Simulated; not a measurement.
# BiCl3: a trial structure relaxed, part 2 of 3

Where does BiCl3 go from the start given, TiAl3 (D0_22) type (I4/mmm, No. 139)?

DFT PBE, scalar-relativistic, plane waves, PAW. Earlier steps stand in the parts before.

**3. Rough relaxation on the coarse mesh**

input.yaml

```yaml
crystal:
  lattice:
    - [-2.3071918274, 2.3071918274, 5.1537271988]
    - [2.3071918274, -2.3071918274, 5.1537271988]
    - [2.3071918274, 2.3071918274, -5.1537271988]
  atoms:
    - { symbol: Bi, position: [0.0, 0.0, 0.0] }
    - { symbol: Cl, position: [0.5, 0.5, 0.0] }
    - { symbol: Cl, position: [0.25, 0.75, 0.5] }
    - { symbol: Cl, position: [0.75, 0.25, 0.5] }
basis:
  ecutwfc: 420
kpoints:
  mp_grid: { grid: [6, 6, 6] }
hamiltonian:
  xc: pbe
scf:
  occupations: { method: gaussian, width: 0.1 }
  lower_state_search: "off"
output:
  forces: true
  stress: true
  eigenvalues: true
relax:
  adjacent_minimum: "off"
  f_tol: 0.04
  max_steps: 70
  cell: { stress_tol: 0.4 }
```

Started as:

```
> dft run input.yaml --threads 1 --pin off --max-ram 2560MiB --backend cpu --events-out ev --progress --plain --runs-dir out
```

The program printed:

```text
Warning: RAYON_NUM_THREADS=1 ignored (pool sized by the plan → 1); use --threads N
Engine: dft, aarch64-unknown-linux-gnu
Pseudopotentials: kind: paw
Pseudopotential: Bi, paw, valence charge 15, recommended cutoff 420 eV (normal), Bi.paw
Pseudopotential: Cl, paw, valence charge 7, recommended cutoff 420 eV (normal), Cl.paw
Functional definition: PBE
  parameter kappa = 0.804
  parameter beta = 0.06672455060314922
  exchange = pbe_x(kappa = kappa, mu = beta*pi^2/3)
  correlation = pbe_c(beta = beta)
Crystal: 4 atoms, lattice volume = 109.736 Å³
Basis set: ecut = 420 eV, 2169 PW (Γ), exchange–correlation on 90×90×90 points (8 copies of the dense FFT grid, shifted against one another)
Bands: 22, of which v1, the nominal top of the filled ones, is band 18 counted from 1 (17 counted from 0)
Symmetry: 16 space group operations
Space group: I4/mmm (ITA 139), of the structure as read, at distance tolerance 4.8e-5 Å
k-points: 30 of 216
Non-local potential: Bi, projectors of the file, l = 0: 2, l = 1: 2, l = 2: 2, l = 3: 2
Non-local potential: Cl, projectors of the file, l = 0: 2, l = 1: 2, l = 2: 2
PAW form: soft (Blöchl's): semilocal exchange-correlation on the pseudo side does not see the compensation charge
PAW one-centre angular grid: Bi, 590 points (default); XC on 64 Gauss nodes
PAW one-centre angular grid: Cl, 110 points (default); XC on 64 Gauss nodes
Initial density: superposition of atomic densities (neutral atoms: chi_scale 0, normalization atom), corrected by the library's trained network
Initial wavefunctions: pseudopotential atomic-orbital guess
Functional: x = pbe(κ = 0.804, μ = 0.2195149727645171), c = pbe(β = 0.06672455060314922)
SCF iter   1: F=—  HF=-15635.919802 eV  |F-HF|=—  |Δ(HF+E_count)|=         —  Δρ=4.16e-3  dr2=5.89e-2  ethr=1.77e-3  ⟨swp⟩=7.1  Hψ=3369  notcnv=0
preconditioner: auto → none  [insulator: Δε(μ)=0.202 eV  Ē_g=8.319 eV  σ=0.100 eV  W_gap=0.84  n_scr=14 (ndim 8)  ℏωp=18.1 eV  f_vac=0.001  D(μ)=0.56/eV (n_scr^D=0)  ε∞_Penn≈5.7]
SCF iter   2: F=—  HF=-15635.910169 eV  |F-HF|=—  |Δ(HF+E_count)|=   9.63e-3  Δρ=1.26e-3  dr2=4.07e-3  ethr=1.64e-4  ⟨swp⟩=1.0  Hψ=900  notcnv=0
SCF iter   3: F=—  HF=-15635.910240 eV  |F-HF|=—  |Δ(HF+E_count)|=   7.09e-5  Δρ=3.60e-4  dr2=1.06e-4  ethr=1.13e-5  ⟨swp⟩=1.8  Hψ=874  notcnv=0
SCF iter   4: F=—  HF=-15635.910395 eV  |F-HF|=—  |Δ(HF+E_count)|=   1.55e-4  Δρ=1.25e-4  dr2=2.42e-5  ethr=2.95e-7  ⟨swp⟩=2.0  Hψ=1184  notcnv=0
SCF iter   5: F=—  HF=-15635.910465 eV  |F-HF|=—  |Δ(HF+E_count)|=   7.00e-5  Δρ=2.89e-5  dr2=6.28e-7  ethr=6.73e-8  ⟨swp⟩=2.0  Hψ=943  notcnv=0
SCF iter   6: F=—  HF=-15635.910466 eV  |F-HF|=—  |Δ(HF+E_count)|=   5.77e-7  Δρ=7.34e-6  dr2=1.29e-7  ethr=2.78e-10  ⟨swp⟩=8.2  Hψ=3563  notcnv=0
SCF iter   7: F=-15635.910466 eV  HF=-15635.910466 eV  |F-HF|=1.32e-8  |Δ(HF+E_count)|=   1.91e-8  Δρ=2.44e-6  dr2=1.47e-8  ethr=2.78e-10  ⟨swp⟩=4.0  Hψ=2152  notcnv=0
SCF 1 converged in 7 iterations: F = -15635.910466 eV  dr2 = 1.47e-8
relax step   1: F+E_penalty+E_count = -15635.91046580 eV  Δ(F+E_penalty+E_count) = +0.000e0 eV  max|allowed force component| = 1.735e-17 eV/Å  Δτ_max = 0.0000 Å  P = -6.697 GPa  Ω = 109.736 Å³  (7 SCF iters, dr2 threshold 1.00e-7 eV, accepted)
Crystal: 4 atoms, lattice volume = 101.935 Å³
Basis set: ecut = 420 eV, 2001 PW (Γ), exchange–correlation on 90×90×90 points (8 copies of the dense FFT grid, shifted against one another)
Initial density: handed on by an earlier stage of this run
Initial wavefunctions: those handed on with the density
iter 1 solved again at ethr=1.76e-5 eV; its pass at ethr=3.10e-3 eV (dr2=6.35e-3 eV) is discarded
SCF iter   1: F=—  HF=-15636.359395 eV  |F-HF|=—  |Δ(HF+E_count)|=         —  Δρ=2.38e-3  dr2=5.92e-3  ethr=1.76e-5  ⟨swp⟩=2.0  Hψ=4376  notcnv=0
preconditioner: auto → none  [insulator: Δε(μ)=0.342 eV  Ē_g=8.618 eV  σ=0.100 eV  W_gap=0.98  n_scr=14 (ndim 8)  ℏωp=18.8 eV  f_vac=0.000  D(μ)=0.07/eV (n_scr^D=0)  ε∞_Penn≈5.7]
SCF iter   2: F=—  HF=-15636.358325 eV  |F-HF|=—  |Δ(HF+E_count)|=   1.07e-3  Δρ=1.14e-3  dr2=7.09e-4  ethr=1.64e-5  ⟨swp⟩=2.2  Hψ=986  notcnv=0
SCF iter   3: F=—  HF=-15636.358564 eV  |F-HF|=—  |Δ(HF+E_count)|=   2.39e-4  Δρ=2.88e-4  dr2=5.97e-5  ethr=1.97e-6  ⟨swp⟩=2.5  Hψ=1096  notcnv=0
SCF iter   4: F=—  HF=-15636.358652 eV  |F-HF|=—  |Δ(HF+E_count)|=   8.73e-5  Δρ=3.56e-5  dr2=2.11e-6  ethr=1.66e-7  ⟨swp⟩=2.0  Hψ=954  notcnv=0
iter 5 did not close the SCF: its close was put off for the readings that it lacked (scf_convergence_deferred on its scf_iter line)
SCF iter   5: F=-15636.358652 eV  HF=-15636.358652 eV  |F-HF|=2.46e-8  |Δ(HF+E_count)|=   3.10e-8  Δρ=5.65e-6  dr2=2.43e-8  ethr=5.86e-9  ⟨swp⟩=3.0  Hψ=1338  notcnv=0
SCF iter   6: F=-15636.358652 eV  HF=-15636.358652 eV  |F-HF|=3.91e-10  |Δ(HF+E_count)|=   3.36e-8  Δρ=8.14e-7  dr2=5.52e-10  ethr=6.74e-11  ⟨swp⟩=3.0  Hψ=2591  notcnv=0
SCF 2 converged in 6 iterations: F = -15636.358652 eV  dr2 = 5.52e-10
relax step   2: F+E_penalty+E_count = -15636.35865176 eV  Δ(F+E_penalty+E_count) = -4.482e-1 eV  max|allowed force component| = 8.674e-18 eV/Å  Δτ_max = 0.0000 Å  P = -5.486 GPa  Ω = 101.935 Å³  energy of the carried Pulay correction = +6.001e-4 eV  (6 SCF iters, dr2 threshold 4.00e-7 eV, accepted)
Crystal: 4 atoms, lattice volume = 95.459 Å³
Basis set: ecut = 420 eV, 1879 PW (Γ), exchange–correlation on 90×90×90 points (8 copies of the dense FFT grid, shifted against one another)
iter 1 solved again at ethr=4.66e-5 eV; its pass at ethr=3.10e-3 eV (dr2=1.68e-2 eV) is discarded
SCF iter   1: F=—  HF=-15636.705567 eV  |F-HF|=—  |Δ(HF+E_count)|=         —  Δρ=2.97e-3  dr2=1.65e-2  ethr=4.66e-5  ⟨swp⟩=2.2  Hψ=4336  notcnv=0
preconditioner: auto → none  [insulator: Δε(μ)=0.704 eV  Ē_g=8.975 eV  σ=0.100 eV  W_gap=1.00  n_scr=14 (ndim 8)  ℏωp=19.4 eV  f_vac=0.000  D(μ)=0.00/eV (n_scr^D=0)  ε∞_Penn≈5.7]
SCF iter   2: F=—  HF=-15636.701874 eV  |F-HF|=—  |Δ(HF+E_count)|=   3.69e-3  Δρ=1.32e-3  dr2=1.85e-3  ethr=4.58e-5  ⟨swp⟩=2.5  Hψ=1165  notcnv=0
SCF iter   3: F=—  HF=-15636.701810 eV  |F-HF|=—  |Δ(HF+E_count)|=   6.43e-5  Δρ=2.81e-4  dr2=4.94e-5  ethr=5.14e-6  ⟨swp⟩=2.2  Hψ=899  notcnv=0
SCF iter   4: F=—  HF=-15636.701896 eV  |F-HF|=—  |Δ(HF+E_count)|=   8.65e-5  Δρ=4.90e-5  dr2=2.65e-6  ethr=1.37e-7  ⟨swp⟩=2.1  Hψ=1085  notcnv=0
iter 5 did not close the SCF: its close was put off for the readings that it lacked (scf_convergence_deferred on its scf_iter line)
SCF iter   5: F=-15636.701897 eV  HF=-15636.701897 eV  |F-HF|=8.57e-9  |Δ(HF+E_count)|=   6.08e-7  Δρ=6.30e-6  dr2=4.82e-8  ethr=7.37e-9  ⟨swp⟩=2.0  Hψ=1096  notcnv=0
SCF iter   6: F=-15636.701897 eV  HF=-15636.701897 eV  |F-HF|=7.39e-10  |Δ(HF+E_count)|=   1.42e-8  Δρ=1.01e-6  dr2=5.35e-10  ethr=1.34e-10  ⟨swp⟩=4.1  Hψ=2775  notcnv=0
SCF 3 converged in 6 iterations: F = -15636.701897 eV  dr2 = 5.35e-10
relax step   3: F+E_penalty+E_count = -15636.70189709 eV  Δ(F+E_penalty+E_count) = -3.432e-1 eV  max|allowed force component| = 3.123e-17 eV/Å  Δτ_max = 0.0000 Å  P = -3.704 GPa  Ω = 95.459 Å³  energy of the carried Pulay correction = +1.134e-3 eV  (6 SCF iters, dr2 threshold 4.00e-7 eV, accepted)
Crystal: 4 atoms, lattice volume = 89.915 Å³
Basis set: ecut = 420 eV, 1759 PW (Γ), exchange–correlation on 90×90×90 points (8 copies of the dense FFT grid, shifted against one another)
iter 1 solved again at ethr=6.43e-5 eV; its pass at ethr=3.10e-3 eV (dr2=2.31e-2 eV) is discarded
SCF iter   1: F=—  HF=-15636.922432 eV  |F-HF|=—  |Δ(HF+E_count)|=         —  Δρ=3.59e-3  dr2=2.29e-2  ethr=6.43e-5  ⟨swp⟩=1.7  Hψ=4299  notcnv=0
preconditioner: auto → none  [insulator: Δε(μ)=1.134 eV  Ē_g=9.319 eV  σ=0.100 eV  W_gap=1.00  n_scr=14 (ndim 8)  ℏωp=20.0 eV  f_vac=0.000  D(μ)=0.00/eV (n_scr^D=0)  ε∞_Penn≈5.6]
SCF iter   2: F=—  HF=-15636.917074 eV  |F-HF|=—  |Δ(HF+E_count)|=   5.36e-3  Δρ=1.53e-3  dr2=2.74e-3  ethr=6.37e-5  ⟨swp⟩=2.1  Hψ=1146  notcnv=0
SCF iter   3: F=—  HF=-15636.916770 eV  |F-HF|=—  |Δ(HF+E_count)|=   3.04e-4  Δρ=2.98e-4  dr2=5.40e-5  ethr=7.60e-6  ⟨swp⟩=2.8  Hψ=982  notcnv=0
SCF iter   4: F=—  HF=-15636.916860 eV  |F-HF|=—  |Δ(HF+E_count)|=   9.01e-5  Δρ=4.97e-5  dr2=1.94e-6  ethr=1.50e-7  ⟨swp⟩=2.0  Hψ=1095  notcnv=0
iter 5 did not close the SCF: its close was put off for the readings that it lacked (scf_convergence_deferred on its scf_iter line)
SCF iter   5: F=-15636.916861 eV  HF=-15636.916861 eV  |F-HF|=1.09e-8  |Δ(HF+E_count)|=   8.58e-7  Δρ=8.17e-6  dr2=5.15e-8  ethr=5.39e-9  ⟨swp⟩=2.0  Hψ=1112  notcnv=0
SCF iter   6: F=-15636.916861 eV  HF=-15636.916861 eV  |F-HF|=3.44e-10  |Δ(HF+E_count)|=   3.02e-8  Δρ=1.08e-6  dr2=5.92e-10  ethr=1.43e-10  ⟨swp⟩=3.9  Hψ=2788  notcnv=0
SCF 4 converged in 6 iterations: F = -15636.916861 eV  dr2 = 5.92e-10
relax step   4: F+E_penalty+E_count = -15636.91686097 eV  Δ(F+E_penalty+E_count) = -2.150e-1 eV  max|allowed force component| = 1.041e-17 eV/Å  Δτ_max = 0.0000 Å  P = -1.278 GPa  Ω = 89.915 Å³  energy of the carried Pulay correction = +1.619e-3 eV  (6 SCF iters, dr2 threshold 4.00e-7 eV, accepted)
Crystal: 4 atoms, lattice volume = 87.508 Å³
Basis set: ecut = 420 eV, 1685 PW (Γ), exchange–correlation on 90×90×90 points (8 copies of the dense FFT grid, shifted against one another)
iter 1 solved again at ethr=7.75e-5 eV; its pass at ethr=3.10e-3 eV (dr2=2.79e-2 eV) is discarded
SCF iter   1: F=—  HF=-15637.007099 eV  |F-HF|=—  |Δ(HF+E_count)|=         —  Δρ=4.26e-3  dr2=2.77e-2  ethr=7.75e-5  ⟨swp⟩=1.6  Hψ=4278  notcnv=0
preconditioner: auto → none  [insulator: Δε(μ)=1.296 eV  Ē_g=14.508 eV  σ=0.100 eV  W_gap=1.00  n_scr=14 (ndim 8)  ℏωp=23.8 eV  f_vac=0.000  D(μ)=0.00/eV (n_scr^D=0)  ε∞_Penn≈3.7]
SCF iter   2: F=—  HF=-15637.001557 eV  |F-HF|=—  |Δ(HF+E_count)|=   5.54e-3  Δρ=1.73e-3  dr2=3.48e-3  ethr=7.70e-5  ⟨swp⟩=2.2  Hψ=746  notcnv=0
SCF iter   3: F=—  HF=-15637.001206 eV  |F-HF|=—  |Δ(HF+E_count)|=   3.52e-4  Δρ=3.12e-4  dr2=5.99e-5  ethr=9.67e-6  ⟨swp⟩=2.5  Hψ=900  notcnv=0
SCF iter   4: F=—  HF=-15637.001304 eV  |F-HF|=—  |Δ(HF+E_count)|=   9.84e-5  Δρ=4.23e-5  dr2=1.11e-6  ethr=1.66e-7  ⟨swp⟩=2.0  Hψ=1044  notcnv=0
iter 5 did not close the SCF: its close was put off for the readings that it lacked (scf_convergence_deferred on its scf_iter line)
SCF iter   5: F=-15637.001305 eV  HF=-15637.001305 eV  |F-HF|=2.01e-8  |Δ(HF+E_count)|=   7.02e-7  Δρ=8.30e-6  dr2=3.33e-8  ethr=3.07e-9  ⟨swp⟩=2.2  Hψ=1166  notcnv=0
SCF iter   6: F=-15637.001305 eV  HF=-15637.001305 eV  |F-HF|=5.13e-10  |Δ(HF+E_count)|=   3.32e-8  Δρ=1.35e-6  dr2=1.15e-9  ethr=9.26e-11  ⟨swp⟩=3.8  Hψ=2796  notcnv=0
SCF 5 converged in 6 iterations: F = -15637.001305 eV  dr2 = 1.15e-9
relax step   5: F+E_penalty+E_count = -15637.00130503 eV  Δ(F+E_penalty+E_count) = -8.444e-2 eV  max|allowed force component| = 3.123e-17 eV/Å  Δτ_max = 0.0000 Å  P = +0.123 GPa  Ω = 87.508 Å³  energy of the carried Pulay correction = +1.842e-3 eV  (6 SCF iters, dr2 threshold 4.00e-7 eV, accepted)
Crystal: 4 atoms, lattice volume = 87.713 Å³
Basis set: ecut = 420 eV, 1701 PW (Γ), exchange–correlation on 90×90×90 points (8 copies of the dense FFT grid, shifted against one another)
iter 1 solved again at ethr=3.60e-6 eV; its pass at ethr=3.10e-3 eV (dr2=1.30e-3 eV) is discarded
SCF iter   1: F=—  HF=-15637.004807 eV  |F-HF|=—  |Δ(HF+E_count)|=         —  Δρ=9.13e-4  dr2=1.26e-3  ethr=3.60e-6  ⟨swp⟩=2.0  Hψ=4232  notcnv=0
preconditioner: auto → none  [insulator: Δε(μ)=1.302 eV  Ē_g=14.486 eV  σ=0.100 eV  W_gap=1.00  n_scr=14 (ndim 8)  ℏωp=23.8 eV  f_vac=0.000  D(μ)=0.00/eV (n_scr^D=0)  ε∞_Penn≈3.7]
SCF iter   2: F=—  HF=-15637.004576 eV  |F-HF|=—  |Δ(HF+E_count)|=   2.31e-4  Δρ=3.65e-4  dr2=1.65e-4  ethr=3.51e-6  ⟨swp⟩=2.0  Hψ=713  notcnv=0
SCF iter   3: F=—  HF=-15637.004628 eV  |F-HF|=—  |Δ(HF+E_count)|=   5.14e-5  Δρ=6.60e-5  dr2=2.30e-6  ethr=4.60e-7  ⟨swp⟩=2.1  Hψ=879  notcnv=0
iter 4 did not close the SCF: its close was put off for the readings that it lacked (scf_convergence_deferred on its scf_iter line)
SCF iter   4: F=-15637.004630 eV  HF=-15637.004630 eV  |F-HF|=2.47e-8  |Δ(HF+E_count)|=   1.88e-6  Δρ=7.76e-6  dr2=3.20e-8  ethr=6.40e-9  ⟨swp⟩=2.1  Hψ=1048  notcnv=0
iter 5 did not close the SCF: its close was put off for the readings that it lacked (scf_convergence_deferred on its scf_iter line)
SCF iter   5: F=-15637.004630 eV  HF=-15637.004630 eV  |F-HF|=5.13e-10  |Δ(HF+E_count)|=   3.69e-8  Δρ=1.22e-6  dr2=7.33e-10  ethr=8.88e-11  ⟨swp⟩=2.1  Hψ=1183  notcnv=0
SCF iter   6: F=-15637.004630 eV  HF=-15637.004630 eV  |F-HF|=3.64e-12  |Δ(HF+E_count)|=  7.57e-10  Δρ=2.04e-7  dr2=2.69e-11  ethr=2.04e-12  ⟨swp⟩=1.2  Hψ=2042  notcnv=0
SCF 6 converged in 6 iterations: F = -15637.004630 eV  dr2 = 2.69e-11
relax step   6: F+E_penalty+E_count = -15637.00462965 eV  Δ(F+E_penalty+E_count) = -3.325e-3 eV  max|allowed force component| = 1.561e-17 eV/Å  Δτ_max = 0.0000 Å  P = -0.005 GPa  Ω = 87.713 Å³  energy of the carried Pulay correction = +1.825e-3 eV  (6 SCF iters, dr2 threshold 4.00e-7 eV, accepted)
Basis set: ecut = 420 eV, 1701 PW (Γ), exchange–correlation on 72×72×72 points (8 copies of the dense FFT grid, shifted against one another)
Initial wavefunctions: pseudopotential atomic-orbital guess (no wavefunctions were taken with the density)
iter 1 solved again at ethr=4.56e-7 eV; its pass at ethr=3.10e-3 eV (dr2=1.64e-4 eV) is discarded
SCF iter   1: F=—  HF=-15637.003653 eV  |F-HF|=—  |Δ(HF+E_count)|=         —  Δρ=1.18e-4  dr2=1.93e-6  ethr=4.56e-7  ⟨swp⟩=3.2  Hψ=5064  notcnv=0
preconditioner: auto → none  [insulator: Δε(μ)=1.295 eV  Ē_g=14.486 eV  σ=0.100 eV  W_gap=1.00  n_scr=14 (ndim 8)  ℏωp=23.8 eV  f_vac=0.000  D(μ)=0.00/eV (n_scr^D=0)  ε∞_Penn≈3.7]
SCF iter   2: F=—  HF=-15637.003681 eV  |F-HF|=—  |Δ(HF+E_count)|=   2.84e-5  Δρ=5.65e-5  dr2=3.87e-7  ethr=5.36e-9  ⟨swp⟩=2.0  Hψ=1128  notcnv=0
SCF iter   3: F=—  HF=-15637.003682 eV  |F-HF|=—  |Δ(HF+E_count)|=   8.90e-7  Δρ=6.30e-6  dr2=7.61e-9  ethr=1.07e-9  ⟨swp⟩=2.3  Hψ=1089  notcnv=0
iter 4 did not close the SCF: its close was put off for the readings that it lacked (scf_convergence_deferred on its scf_iter line)
SCF iter   4: F=-15637.003682 eV  HF=-15637.003682 eV  |F-HF|=2.07e-10  |Δ(HF+E_count)|=   1.54e-8  Δρ=8.53e-7  dr2=2.44e-10  ethr=2.12e-11  ⟨swp⟩=2.0  Hψ=1135  notcnv=0
iter 5 did not close the SCF: its close was put off for the readings that it lacked (scf_convergence_deferred on its scf_iter line)
SCF iter   5: F=-15637.003682 eV  HF=-15637.003682 eV  |F-HF|=1.82e-12  |Δ(HF+E_count)|=  2.67e-10  Δρ=9.01e-8  dr2=2.83e-12  ethr=1.00e-12  ⟨swp⟩=2.6  Hψ=1074  notcnv=0
SCF iter   6: F=-15637.003682 eV  HF=-15637.003682 eV  |F-HF|=9.09e-12  |Δ(HF+E_count)|=  1.64e-11  Δρ=1.49e-8  dr2=2.06e-13  ethr=1.00e-12  ⟨swp⟩=2.4  Hψ=1817  notcnv=0
SCF 7 converged in 6 iterations: F = -15637.003682 eV  dr2 = 2.06e-13
relax step   7: F+E_penalty+E_count = -15637.00368177 eV  Δ(F+E_penalty+E_count) = +9.479e-4 eV  max|allowed force component| = 2.082e-17 eV/Å  Δτ_max = 0.0000 Å  P = -0.009 GPa  Ω = 87.713 Å³  stress off target by 1.36e-1 GPa  SCF on the basis re-selected at this cell (its energy is not comparable with the rows above)  (6 SCF iters)
basis re-selected at this cell: Δ(F+E_penalty+E_count) = +9.479e-4 eV, ΔP = -0.004 GPa vs the last step (what re-selecting the basis moved, of the pressure what is left beyond the Pulay correction that the steps carried, after the strain that the cell walked since its last selection, with what the two solves' SCF thresholds leave and, on support functions, any second-order correction that the steps lacked; it is no measure of the basis error at this ecutwfc). The dense FFT grid was sized anew with the basis: this SCF ran on 36×36×36 points, the steps before it on 45×45×45, so part of this shift can come from that change (see relax.cell in the input reference). This SCF's stress stands 1.36e-1 GPa from its target on what of the cell is left free (relax.cell.stress_tol is 4.00e-1 GPa) and its largest allowed force component is 2.08e-17 eV/Å (relax.f_tol is 4.00e-2 eV/Å): within both
SCF converged after 6 iterations
Free energy (F): -15637.003682 eV
Harris-Foulkes:  -15637.003682 eV  (|F-HF|=9.09e-12)
Internal energy: -15637.003682 eV  (E = F + TS)
E sigma→0 (E₀):  -15637.003682 eV
Fermi energy:    7.782147 eV
--- Per-component energies (eV) ---
  E_band       = -122.758014
  E_kinetic    = 781.350836
  E_local      = -1968.702813  (includes V_loc(G=0)·N_el)
  E_nonlocal   = 648.931894
  E_hartree    = 600.945300
  E_xc         = -472.396140
  E_vxc        = -509.754567  (∫ρ·V_xc dr)
  E_paw        = -12640.143260  (= ΣΔE_a)
  E_vpaw       = -276.473804  (= ΣTr[D̂ρ^β])
  E_aug_tail   = -0.000156  (compensation charges beyond the density's cutoff)
  E_ewald      = -2586.989343
  E_smearing   = -0.000000  (= −TS)
  E_closure    = -0.000000  (closes the sum)
  Σ components = -15637.003682   (vs F -15637.003682, Δ=0.00e0)
--- Forces (eV/Å), atoms counted from 1 ---
  atom   1  Bi    -0.00000000     0.00000000     0.00000000
  atom   2  Cl    -0.00000000     0.00000000     0.00000000
  atom   3  Cl     0.00000000    -0.00000000     0.00000000
  atom   4  Cl     0.00000000    -0.00000000     0.00000000
  max |Σ_I F_I| component: 5.55e-17 eV/Å
--- Stress (GPa, compression-positive) ---
        0.054981      -0.000000       0.000000
       -0.000000       0.054981       0.000000
       -0.000000      -0.000000      -0.136272
  P = ⅓ Tr σ = -0.0088 GPa (-0.088 kbar)
--- Band table (eV; the first three rows and the last of 30) ---
  k-point 0: bands = ["-16.3809", "-16.3687", "-16.3670", "-16.3618", "-16.3618", "-8.3466", "-6.5022", "-5.6860", "-2.3256", "3.1404", "3.8671", "3.8671", "4.4602", "4.5183", "4.5183", "5.5445", "5.5445", "6.0427", "9.7963", "10.0966", "10.0966", "13.3698"]
  k-point 1: bands = ["-16.3786", "-16.3697", "-16.3660", "-16.3634", "-16.3617", "-8.1229", "-6.6129", "-5.7817", "-2.5900", "3.1648", "3.2011", "3.4369", "4.3983", "4.6192", "5.4766", "5.5942", "6.1339", "6.7067", "8.7455", "9.6871", "10.2158", "13.9904"]
  k-point 2: bands = ["-16.3739", "-16.3721", "-16.3667", "-16.3641", "-16.3616", "-7.5515", "-6.8191", "-6.0393", "-3.1136", "2.2454", "2.4306", "3.9957", "4.1780", "5.6265", "5.7533", "6.0002", "6.8917", "6.9286", "8.4317", "9.8669", "10.5363", "15.0420"]
  k-point 29: bands = ["-16.3839", "-16.3683", "-16.3668", "-16.3597", "-16.3597", "-7.5245", "-6.5586", "-6.5408", "-3.2761", "2.4697", "2.4697", "5.2766", "5.4300", "5.8294", "6.0552", "6.0552", "6.3818", "6.3818", "8.8041", "10.0050", "10.0050", "13.6954"]
--- Relaxed structure (6 steps of the walk, 6 accepted, 1 SCFs on fresh bases) ---
  F+E_penalty+E_count = -15637.00368177 eV   max|allowed force component| = 2.082e-17 eV/Å   (the final SCF, on the basis selected at the relaxed cell)
  cell:  # Å, volume = 87.7134 Å³
    - [-2.3144899743378824, 2.3144899743378824, 4.093507364374877]
    - [2.3144899743378824, -2.3144899743378824, 4.093507364374877]
    - [2.3144899743378824, 2.3144899743378824, -4.093507364374877]
  atoms:
    - { symbol: Bi, position: [6.519629443312444e-35, -1.6609241297385188e-34, -9.825031794951386e-35] }
    - { symbol: Cl, position: [0.4999999999999999, 0.4999999999999999, -1.1752827033612385e-34] }
    - { symbol: Cl, position: [0.25, 0.7499999999999998, 0.49999999999999994] }
    - { symbol: Cl, position: [0.7499999999999998, 0.25, 0.49999999999999994] }
```

It took 34 s on 1 thread of Arm Neoverse V1, shared host; peak memory 0.42 GiB.

The steps of the relaxation:

```csv
step,energy from step 1 (eV/cell),largest force component (eV/Å),pressure (GPa),volume (Å³)
1,0.0000,0.0000,-6.70,109.74
2,-0.4482,0.0000,-5.49,101.93
3,-0.7914,0.0000,-3.70,95.46
4,-1.0064,0.0000,-1.28,89.91
5,-1.0908,0.0000,0.12,87.51
6,-1.0942,0.0000,0.00,87.71
7,-1.0932,0.0000,-0.01,87.71
```

Step 1 is the start. Step 7 repeats the geometry before it on a plane-wave basis chosen anew for that cell, so its energy need not be comparable with the rows above.

Lengths and angles in the start's conventional setting:

|  | before | after | change |
| --- | --- | --- | --- |
| a (Å) | 4.614 | 4.629 | +0.3 % |
| b (Å) | 4.614 | 4.629 | +0.3 % |
| c (Å) | 10.307 | 8.187 | -20.6 % |
| volume (Å³/atom) | 27.43 | 21.93 | -20.1 % |
| shortest distance (Å) | 3.263 | 3.090 | -5.3 % |
| space group (0.01 Å) | I4/mmm | I4/mmm | same |

The run keeps the 16 symmetry operations of the start, so it could not have lowered the symmetry.

[end of part 2 of 3]
